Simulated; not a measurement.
# AgI: the cost of one run

Computed with an electronic-structure code (DFT PBE, scalar-relativistic, plane waves, PAW, unless a step's input says otherwise).

The COD entry's cell or inner coordinates are ideal or old and differ from later refinements, so a difference from it is no clean test against experiment.

## (1) The starting structure

The structure is cubic, space group F-43m (No. 216). Conventional cell: a = 6.473 Å, b = 6.473 Å, c = 6.473 Å, α = 90.00°, β = 90.00°, γ = 90.00°. Ag (site symmetry -43m) has 4 I at 2.80 Å as nearest neighbours. Around I (site symmetry -43m) lie 4 Ag at 2.80 Å.

Structure file:

```
Ag I
1.0
     0.00000    3.23650    3.23650
     3.23650    0.00000    3.23650
     3.23650    3.23650    0.00000
Ag I
1 1
Cartesian
  0.0000 0.0000 0.0000
  4.8548 4.8548 4.8548
```

The cell is taken as given, not relaxed at this level.

## (2) Setting up a strain scan

The cell is strained by ε times the Voigt pattern (0, 0, 1, 0, 0, 0) (xx, yy, zz, yz, xz, xy; engineering shear), with fractional coordinates fixed (clamped ions). The stress on the pattern is the sum of the stress components weighted by it, tension positive.

## (3) ε = -0.0600

The input, input.yaml:

```yaml
crystal:
  lattice:
    - [0.0, 3.2365, 3.04231]
    - [3.2365, 0.0, 3.04231]
    - [3.2365, 3.2365, 0.0]
  atoms:
    - { symbol: Ag, position: [0.0, 0.0, 0.0] }
    - { symbol: I, position: [0.75, 0.75, 0.75] }
basis:
  ecutwfc: 420
kpoints:
  mp_grid: { grid: [8, 8, 8] }
hamiltonian:
  xc: pbe
scf:
  occupations: { method: gaussian, width: 0.05 }
output:
  forces: true
  stress: true
  eigenvalues: true
```

The run is started by

```bash
$ dft run input.yaml --threads 1 --pin off --max-ram 1228MiB --backend cpu --events-out ev --progress --plain --runs-dir out
```

**Question.** How long does this run take on 1 thread of an x86-64 CPU, shared host, and how much memory does it need?

About 6.1 s, with a peak of 0.47 GiB.
